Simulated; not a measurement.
I need a ladder of methods at one geometry of C2H7NOSi, SMILES O[SiH]1CNC1. Use the Python package of the program (0.2.0). Use (for the species named): r2SCAN, def2-SVP basis, multiplicity 1. The script varies functional: r2scan, blyp, cam_b3lyp, pbe0.

```yaml
atoms:
  - { symbol: O, position_ang: [-1.5168, 0.9012, 1.1398] }
  - { symbol: Si, position_ang: [-0.2404, 0.8906, 0.1379] }
  - { symbol: C, position_ang: [-0.2344, -0.4959, -1.1549] }
  - { symbol: N, position_ang: [0.5326, -1.3583, -0.1508] }
  - { symbol: C, position_ang: [1.1438, -0.3099, 0.5981] }
  - { symbol: H, position_ang: [-2.2494, 1.6084, 0.8916] }
  - { symbol: H, position_ang: [0.1783, 2.2431, -0.3447] }
  - { symbol: H, position_ang: [0.4579, -0.2558, -2.0207] }
  - { symbol: H, position_ang: [-1.1739, -0.8369, -1.4373] }
  - { symbol: H, position_ang: [-0.1957, -1.9150, 0.4420] }
  - { symbol: H, position_ang: [1.2347, -0.5064, 1.7058] }
  - { symbol: H, position_ang: [2.1402, -0.0203, 0.2272] }
```

Script `methods_c2h7nosi.py`:
```python
# -*- coding: utf-8 -*-
'''One geometry of C2H7NOSi, method by method.'''

from pathlib import Path
import logging
import sys

import dft as az
import numpy as np

logging.basicConfig(stream=sys.stdout, format='%(levelname)s:%(name)s:%(message)s')
log = logging.getLogger('run')
log.setLevel(logging.INFO)

geometry_ang = [
    ('O', (-1.5168, 0.9012, 1.1398)),
    ('Si', (-0.2404, 0.8906, 0.1379)),
    ('C', (-0.2344, -0.4959, -1.1549)),
    ('N', (0.5326, -1.3583, -0.1508)),
    ('C', (1.1438, -0.3099, 0.5981)),
    ('H', (-2.2494, 1.6084, 0.8916)),
    ('H', (0.1783, 2.2431, -0.3447)),
    ('H', (0.4579, -0.2558, -2.0207)),
    ('H', (-1.1739, -0.8369, -1.4373)),
    ('H', (-0.1957, -1.915, 0.442)),
    ('H', (1.2347, -0.5064, 1.7058)),
    ('H', (2.1402, -0.0203, 0.2272)),
]
molecule = az.Crystal.molecule()
for symbol, xyz in geometry_ang:
    molecule = molecule.atom(symbol, xyz)

job = molecule.calculation()
job = job.basis(gaussian='def2-SVP')
job = job.accuracy('medium')

log.info('functional    E (Ha)        dipole (D)   HOMO (eV)  LUMO (eV)')
for name in ['r2scan', 'blyp', 'cam_b3lyp', 'pbe0']:
    rep = job.functional(name).forces().orbitals().run(runs_dir='runs').report
    lines = Path(rep['orbitals_path']).read_text().splitlines()
    field_of = lambda key: [line.split('=')[1].strip() for line in lines if line.startswith(key)]
    orbitals = [(27.211386 * float(e), s, float(n)) for e, s, n in zip(field_of('Ene='), field_of('Spin='), field_of('Occup='))]
    homo = max(e for e, _, n in orbitals if n > 0.5)
    lumo = min(e for e, _, n in orbitals if n < 0.5)
    dipole = 4.803205 * np.linalg.norm(rep['charge_distribution']['dipole_moment_e_ang'])
    log.info(f'{name:10s} {rep["free_energy_ev"] / 27.211386246:14.6f} {dipole:9.3f} {homo:11.3f} {lumo:10.3f}')
```

```console
$ python methods_c2h7nosi.py
INFO:run:functional    E (Ha)        dipole (D)   HOMO (eV)  LUMO (eV)
INFO:run:r2scan        -499.470405     2.643      -4.604      0.126
INFO:run:blyp          -499.524661     2.497      -4.178     -0.449
INFO:run:cam_b3lyp     -499.521433     2.787      -7.047      1.494
INFO:run:pbe0          -499.257110     2.680      -5.723      0.531
```

What to keep in mind:
- The settings weren't tested for convergence.
- The geometry is a force-field or estimated start, not a minimum of this method, and the basis set is short of its limit. A lower total doesn't mark the better method: functionals have no common bound, and MP2 and coupled cluster aren't variational.
- Levels such as HOMO and LUMO are orbital energies: with these approximate functionals they aren't the ionisation energy and electron affinity, and their gap isn't the fundamental gap.
- Timing: 19 s on 1 thread of Arm Neoverse V2 (shared host), peak memory 0.34 GiB.
